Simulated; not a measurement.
# C₈H₁₀O: geometry and frequencies at several levels

Aim: geometry and frequencies at several levels, for C₈H₁₀O, with the cost of each level.

Computed with an electronic-structure code (the levels named in each step, unless a step's input says otherwise).

### Step 1. The structure to begin with

Bond lengths (14 of 19 bonds, heavy atoms first): C1–C2 1.498 Å, C2–C3 1.388 Å, C3–C4 1.384 Å, C4–C5 1.383 Å, C5–C6 1.384 Å, C2–C7 1.398 Å, C6–C7 1.388 Å, C7–C8 1.509 Å, C8–O9 1.416 Å, C1–H10 1.087 Å, C1–H11 1.088 Å, C1–H12 1.091 Å, C3–H13 1.081 Å, C4–H14 1.080 Å. Angles (14 of 31 angles, heavy atoms first): C1–C2–C3 120.5°, C1–C2–C7 120.7°, C3–C2–C7 118.7°, C2–C3–C4 121.3°, C3–C4–C5 119.8°, C4–C5–C6 119.5°, C5–C6–C7 121.0°, C2–C7–C6 119.7°, C2–C7–C8 120.6°, C6–C7–C8 119.7°, C7–C8–O9 112.7°, C2–C1–H10 110.8°, C2–C1–H11 110.5°, C2–C1–H12 110.2°.

As a file:

```xyz
19

C    -0.1526    2.1893    0.3698
C    -0.5069    0.7456    0.1875
C    -1.7454    0.2664    0.5922
C    -2.0924   -1.0622    0.4215
C    -1.1941   -1.9388   -0.1592
C     0.0470   -1.4766   -0.5603
C     0.3987   -0.1435   -0.3991
C     1.7717    0.3232   -0.8156
O     2.5949    0.6506    0.2890
H    -0.8959    2.6950    0.9808
H     0.8230    2.2857    0.8410
H    -0.1056    2.6900   -0.5979
H    -2.4503    0.9469    1.0485
H    -3.0631   -1.4115    0.7417
H    -1.4560   -2.9771   -0.2989
H     0.7524   -2.1610   -1.0121
H     2.2551   -0.4514   -1.4282
H     1.7073    1.2402   -1.4072
H     2.6405   -0.1155    0.8715
```

### Step 2. A rough first relaxation, PBE-D4/def2-SVP

This run stands in another session on the same molecule. It ended at:

```xyz
19

C    -0.1383    2.2029    0.3897
C    -0.5011    0.7520    0.1983
C    -1.7552    0.2621    0.6080
C    -2.1142   -1.0832    0.4266
C    -1.2108   -1.9710   -0.1731
C     0.0452   -1.4980   -0.5834
C     0.4140   -0.1512   -0.4101
C     1.7951    0.3103   -0.8250
O     2.6077    0.7114    0.2749
H    -0.8914    2.7332    1.0036
H     0.8581    2.2983    0.8641
H    -0.0710    2.7302   -0.5872
H    -2.4685    0.9570    1.0805
H    -3.1036   -1.4362    0.7568
H    -1.4800   -3.0283   -0.3194
H     0.7634   -2.1891   -1.0557
H     2.2839   -0.4944   -1.4272
H     1.7278    1.2026   -1.4834
H     2.5673   -0.0134    0.9271
```

### Step 3. Relaxation, PBE0-D4/def2-TZVP

input.yaml reads:

```yaml
crystal:
  periodic: [false, false, false]
  atoms:
    - { symbol: C, position_ang: [-0.13827094, 2.2028937, 0.38966311] }
    - { symbol: C, position_ang: [-0.50112429, 0.75203828, 0.19834834] }
    - { symbol: C, position_ang: [-1.7552289, 0.26213758, 0.60798037] }
    - { symbol: C, position_ang: [-2.11420894, -1.08322889, 0.42661253] }
    - { symbol: C, position_ang: [-1.21083763, -1.97095623, -0.17312886] }
    - { symbol: C, position_ang: [0.04520412, -1.49802959, -0.58341831] }
    - { symbol: C, position_ang: [0.4139829, -0.15118827, -0.41011293] }
    - { symbol: C, position_ang: [1.79513686, 0.31029042, -0.82499844] }
    - { symbol: O, position_ang: [2.60768259, 0.71135159, 0.27485079] }
    - { symbol: H, position_ang: [-0.89144635, 2.73322017, 1.00362345] }
    - { symbol: H, position_ang: [0.85808237, 2.29834033, 0.86411176] }
    - { symbol: H, position_ang: [-0.07104988, 2.73024054, -0.58716095] }
    - { symbol: H, position_ang: [-2.46845514, 0.95695617, 1.0805299] }
    - { symbol: H, position_ang: [-3.10358773, -1.43622025, 0.75675056] }
    - { symbol: H, position_ang: [-1.47997486, -3.0283063, -0.31938193] }
    - { symbol: H, position_ang: [0.76336308, -2.18910856, -1.05568995] }
    - { symbol: H, position_ang: [2.28387678, -0.49444358, -1.42717992] }
    - { symbol: H, position_ang: [1.72777551, 1.20257974, -1.48339436] }
    - { symbol: H, position_ang: [2.56728043, -0.01337685, 0.92710486] }
basis:
  gaussian: { orbitals: def2-TZVP }
hamiltonian:
  xc: pbe0
  dispersion: d4
relax:
  f_tol: 0.004
  max_steps: 150
```

Started as:

```
$ dft run input.yaml --threads 4 --pin off --max-ram 10240MiB --backend cpu --events-out ev --progress --plain --runs-dir out
```

Output:

```text
Warning: RAYON_NUM_THREADS=4 ignored (pool sized by the plan → 4); use --threads N
The last accepted step is kept in <dir> (removed where the run ends without a failure and the disk answers)
Engine: dft, aarch64-unknown-linux-gnu
Functional definition: PBE0
  parameter a = 0.25
  parameter kappa = 0.804
  parameter beta = 0.06672455060314922
  exchange = (1 - a)*pbe_x(kappa = kappa, mu = beta*pi^2/3) + a*exact_x
  correlation = pbe_c(beta = beta)
2031 factors; their error is unknown
mean field evaluation 1: about -10484.6203 eV, gradient 7.5e1 eV
mean field evaluation 2: about -10480.4034 eV, gradient 8.7e1 eV
mean field evaluation 4: about -10497.3937 eV, gradient 5.9e0 eV
mean field evaluation 8: about -10497.4639 eV, gradient 2.1e-1 eV
mean field evaluation 16: about -10497.4500 eV, gradient 1.2e-2 eV
mean field -10497.44998697 eV, -385.7741715941 hartree, gradient 1.8e-5 eV, S^2 0.000000; 0 other end points of the search recorded, 0 dependent functions left out
the calculation of the forces begins
reference -10497.45002498 eV, -385.7741729909 hartree; 33, 33 occupied and 306, 306 virtual orbitals, 2031 factors
relax step   1: F+E_penalty+E_count = -10497.89493484 eV  Δ(F+E_penalty+E_count) = +0.000e0 eV  max|allowed force component| = 7.661e-1 eV/Å  Δτ_max = 0.0000 Å  (35 SCF iters, accepted)
these checks for a lower state are left out or cut short: starts, cluster_reference, orbital_swaps, neighbouring_geometries, increment
2031 factors; their error is unknown
mean field -10497.54730980 eV, -385.7777481419 hartree, gradient 2.3e-5 eV, S^2 0.000000; 0 other end points of the search recorded, 0 dependent functions left out
the calculation of the forces begins
reference -10497.54734751 eV, -385.7777495277 hartree; 33, 33 occupied and 306, 306 virtual orbitals, 2031 factors
relax step   2: F+E_penalty+E_count = -10497.99522439 eV  Δ(F+E_penalty+E_count) = -1.003e-1 eV  max|allowed force component| = 2.219e-1 eV/Å  Δτ_max = 0.0495 Å  (34 SCF iters, accepted)
these checks for a lower state are left out or cut short: starts, cluster_reference, orbital_swaps, neighbouring_geometries, increment
2031 factors; their error is unknown
mean field evaluation 32: about -10497.5537 eV, gradient 7.8e-1 eV
mean field -10497.55455532 eV, -385.7780144100 hartree, gradient 2.2e-5 eV, S^2 0.000000; 0 other end points of the search recorded, 0 dependent functions left out
the calculation of the forces begins
reference -10497.55459291 eV, -385.7780157913 hartree; 33, 33 occupied and 306, 306 virtual orbitals, 2031 factors
relax step   3: F+E_penalty+E_count = -10498.00387238 eV  Δ(F+E_penalty+E_count) = -8.648e-3 eV  max|allowed force component| = 3.763e-2 eV/Å  Δτ_max = 0.0183 Å  (34 SCF iters, accepted)
these checks for a lower state are left out or cut short: starts, cluster_reference, orbital_swaps, neighbouring_geometries, increment
2031 factors; their error is unknown
mean field -10497.55518780 eV, -385.7780376530 hartree, gradient 2.2e-5 eV, S^2 0.000000; 0 other end points of the search recorded, 0 dependent functions left out
the calculation of the forces begins
reference -10497.55522541 eV, -385.7780390354 hartree; 33, 33 occupied and 306, 306 virtual orbitals, 2031 factors
relax step   4: F+E_penalty+E_count = -10498.00439623 eV  Δ(F+E_penalty+E_count) = -5.238e-4 eV  max|allowed force component| = 1.946e-2 eV/Å  Δτ_max = 0.0185 Å  (34 SCF iters, accepted)
these checks for a lower state are left out or cut short: starts, cluster_reference, orbital_swaps, neighbouring_geometries, increment
2031 factors; their error is unknown
mean field -10497.55553518 eV, -385.7780504193 hartree, gradient 2.2e-5 eV, S^2 0.000000; 0 other end points of the search recorded, 0 dependent functions left out
the calculation of the forces begins
reference -10497.55557281 eV, -385.7780518022 hartree; 33, 33 occupied and 306, 306 virtual orbitals, 2031 factors
relax step   5: F+E_penalty+E_count = -10498.00466916 eV  Δ(F+E_penalty+E_count) = -2.729e-4 eV  max|allowed force component| = 1.760e-2 eV/Å  Δτ_max = 0.0166 Å  (34 SCF iters, accepted)
these checks for a lower state are left out or cut short: starts, cluster_reference, orbital_swaps, neighbouring_geometries, increment
2031 factors; their error is unknown
mean field -10497.55573111 eV, -385.7780576194 hartree, gradient 2.2e-5 eV, S^2 0.000000; 0 other end points of the search recorded, 0 dependent functions left out
the calculation of the forces begins
reference -10497.55576876 eV, -385.7780590029 hartree; 33, 33 occupied and 306, 306 virtual orbitals, 2031 factors
relax step   6: F+E_penalty+E_count = -10498.00485813 eV  Δ(F+E_penalty+E_count) = -1.890e-4 eV  max|allowed force component| = 1.101e-2 eV/Å  Δτ_max = 0.0248 Å  (34 SCF iters, accepted)
these checks for a lower state are left out or cut short: starts, cluster_reference, orbital_swaps, neighbouring_geometries, increment
2031 factors; their error is unknown
mean field evaluation 64: about -10497.5557 eV, gradient 2.2e-5 eV
mean field -10497.55572900 eV, -385.7780575420 hartree, gradient 2.2e-5 eV, S^2 0.000000; 0 other end points of the search recorded, 0 dependent functions left out
the calculation of the forces begins
reference -10497.55576664 eV, -385.7780589252 hartree; 33, 33 occupied and 306, 306 virtual orbitals, 2031 factors
relax step   7: F+E_penalty+E_count = -10498.00488089 eV  Δ(F+E_penalty+E_count) = -2.276e-5 eV  max|allowed force component| = 4.323e-3 eV/Å  Δτ_max = 0.0033 Å  (35 SCF iters, accepted)
these checks for a lower state are left out or cut short: starts, cluster_reference, orbital_swaps, neighbouring_geometries, increment
2031 factors; their error is unknown
mean field -10497.55571084 eV, -385.7780568747 hartree, gradient 2.2e-5 eV, S^2 0.000000; 0 other end points of the search recorded, 0 dependent functions left out
the calculation of the forces begins
reference -10497.55574847 eV, -385.7780582576 hartree; 33, 33 occupied and 306, 306 virtual orbitals, 2031 factors
relax step   8: F+E_penalty+E_count = -10498.00489499 eV  Δ(F+E_penalty+E_count) = -1.410e-5 eV  max|allowed force component| = 2.877e-3 eV/Å  Δτ_max = 0.0051 Å  (35 SCF iters, accepted)
these checks for a lower state are left out or cut short: starts, cluster_reference, orbital_swaps, neighbouring_geometries, increment
2031 factors; their error is unknown
mean field -10497.55570002 eV, -385.7780564770 hartree, gradient 2.2e-5 eV, S^2 0.000000; 0 other end points of the search recorded, 0 dependent functions left out
the calculation of the forces begins
reference -10497.55573765 eV, -385.7780578598 hartree; 33, 33 occupied and 306, 306 virtual orbitals, 2031 factors
relax step   9: F+E_penalty+E_count = -10498.00490168 eV  Δ(F+E_penalty+E_count) = -6.690e-6 eV  max|allowed force component| = 3.641e-3 eV/Å  Δτ_max = 0.0045 Å  (35 SCF iters, accepted)
these checks for a lower state are left out or cut short: starts, cluster_reference, orbital_swaps, neighbouring_geometries, increment
2031 factors; their error is unknown
mean field -10497.55569055 eV, -385.7780561287 hartree, gradient 2.2e-5 eV, S^2 0.000000; 0 other end points of the search recorded, 0 dependent functions left out
the calculation of the forces begins
reference -10497.55572816 eV, -385.7780575112 hartree; 33, 33 occupied and 306, 306 virtual orbitals, 2031 factors
relax step  10: F+E_penalty+E_count = -10498.00490553 eV  Δ(F+E_penalty+E_count) = -3.858e-6 eV  max|allowed force component| = 4.163e-3 eV/Å  Δτ_max = 0.0065 Å  (35 SCF iters, accepted)
these checks for a lower state are left out or cut short: starts, cluster_reference, orbital_swaps, neighbouring_geometries, increment
2031 factors; their error is unknown
mean field -10497.55570049 eV, -385.7780564942 hartree, gradient 2.2e-5 eV, S^2 0.000000; 0 other end points of the search recorded, 0 dependent functions left out
the calculation of the forces begins
reference -10497.55573811 eV, -385.7780578767 hartree; 33, 33 occupied and 306, 306 virtual orbitals, 2031 factors
relax step  11: F+E_penalty+E_count = -10498.00490827 eV  Δ(F+E_penalty+E_count) = -2.739e-6 eV  max|allowed force component| = 1.989e-3 eV/Å  Δτ_max = 0.0010 Å  (35 SCF iters, accepted)
2031 factors; their error is unknown
mean field evaluation 96: about -10497.5557 eV, gradient 6.6e-4 eV
mean field -10497.55570049 eV, -385.7780564942 hartree, gradient 2.2e-5 eV, S^2 0.000000; 1 other end points of the search recorded, 0 dependent functions left out
the calculation of the forces begins
reference -10497.55573811 eV, -385.7780578767 hartree; 33, 33 occupied and 306, 306 virtual orbitals, 2031 factors
Total energy: -10498.00494589 eV, -385.7945659582 hartree
Atom 0 at    -0.157188     2.196622     0.371715 Å, force    -0.000221     0.000662    -0.000407 eV/Å
Atom 1 at    -0.500420     0.749586     0.192664 Å, force     0.000599    -0.000144     0.001428 eV/Å
Atom 2 at    -1.736908     0.264127     0.599552 Å, force    -0.000066    -0.000054     0.000052 eV/Å
Atom 3 at    -2.084778    -1.068720     0.430481 Å, force    -0.000413     0.000159    -0.000763 eV/Å
Atom 4 at    -1.189503    -1.944883    -0.157608 Å, force     0.000093    -0.000011     0.000140 eV/Å
Atom 5 at     0.049477    -1.473667    -0.566307 Å, force     0.000075     0.000012     0.000587 eV/Å
Atom 6 at     0.407065    -0.141810    -0.398184 Å, force    -0.000084     0.000050    -0.001174 eV/Å
Atom 7 at     1.773570     0.314538    -0.820019 Å, force     0.001124     0.000817     0.001131 eV/Å
Atom 8 at     2.616108     0.623630     0.278639 Å, force    -0.001989    -0.001800    -0.001001 eV/Å
Atom 9 at    -0.937009     2.715046     0.930620 Å, force     0.000380    -0.000263    -0.000326 eV/Å
Atom 10 at     0.792252     2.316625     0.896290 Å, force    -0.000641    -0.000291    -0.000469 eV/Å
Atom 11 at    -0.052463     2.698757    -0.595589 Å, force     0.000162     0.000081     0.000627 eV/Å
Atom 12 at    -2.444220     0.947945     1.057791 Å, force    -0.000089     0.000001     0.000029 eV/Å
Atom 13 at    -3.057295    -1.418517     0.757936 Å, force    -0.000094     0.000022     0.000024 eV/Å
Atom 14 at    -1.450793    -2.987308    -0.297924 Å, force     0.000247    -0.000164     0.000361 eV/Å
Atom 15 at     0.758366    -2.152860    -1.030561 Å, force    -0.000224     0.000027    -0.000588 eV/Å
Atom 16 at     2.232676    -0.452381    -1.457032 Å, force    -0.000283     0.000144     0.000202 eV/Å
Atom 17 at     1.715090     1.233970    -1.407898 Å, force     0.000317    -0.000454     0.000350 eV/Å
Atom 18 at     2.594173    -0.125510     0.880546 Å, force     0.001106     0.001207    -0.000203 eV/Å
Dipole moment:    -0.162759    -0.184357     0.002895 e Å
```

It took 2.7 min on 4 threads of Arm Neoverse V2, shared host; peak memory 1.6 GiB.

Step by step:

```
step  energy from step 1 (eV)  largest force component (eV/Å)
   1                   0.0000                          0.7661
   2                  -0.1003                          0.2219
   3                  -0.1089                          0.0376
   4                  -0.1095                          0.0195
   5                  -0.1097                          0.0176
   6                  -0.1099                          0.0110
   7                  -0.1099                          0.0043
   8                  -0.1100                          0.0029
   9                  -0.1100                          0.0036
  10                  -0.1100                          0.0042
  11                  -0.1100                          0.0020
```

Step 1 is the start.

Before: Bond lengths (14 of 19 bonds, heavy atoms first): C1–C2 1.508 Å, C2–C3 1.407 Å, C3–C4 1.404 Å, C4–C5 1.401 Å, C5–C6 1.403 Å, C2–C7 1.422 Å, C6–C7 1.407 Å, C7–C8 1.514 Å, C8–O9 1.425 Å, C1–H10 1.107 Å, C1–H11 1.108 Å, C1–H12 1.112 Å, C3–H13 1.102 Å, C4–H14 1.101 Å. Angles (14 of 31 angles, heavy atoms first): C1–C2–C3 120.8°, C1–C2–C7 120.7°, C3–C2–C7 118.5°, C2–C3–C4 121.6°, C3–C4–C5 119.8°, C4–C5–C6 119.2°, C5–C6–C7 121.4°, C2–C7–C6 119.5°, C2–C7–C8 120.7°, C6–C7–C8 119.8°, C7–C8–O9 113.2°, C2–C1–H10 111.6°, C2–C1–H11 110.7°, C2–C1–H12 111.1°.

After: Bond lengths (14 of 19 bonds, heavy atoms first): C1–C2 1.498 Å, C2–C3 1.389 Å, C3–C4 1.388 Å, C4–C5 1.384 Å, C5–C6 1.387 Å, C2–C7 1.403 Å, C6–C7 1.389 Å, C7–C8 1.501 Å, C8–O9 1.419 Å, C1–H10 1.091 Å, C1–H11 1.091 Å, C1–H12 1.095 Å, C3–H13 1.085 Å, C4–H14 1.084 Å. Angles (14 of 31 angles, heavy atoms first): C1–C2–C3 120.4°, C1–C2–C7 121.1°, C3–C2–C7 118.5°, C2–C3–C4 121.5°, C3–C4–C5 119.8°, C4–C5–C6 119.2°, C5–C6–C7 121.3°, C2–C7–C6 119.6°, C2–C7–C8 120.9°, C6–C7–C8 119.5°, C7–C8–O9 112.9°, C2–C1–H10 110.9°, C2–C1–H11 111.3°, C2–C1–H12 111.1°.

(Continued in part 2 of 2.)
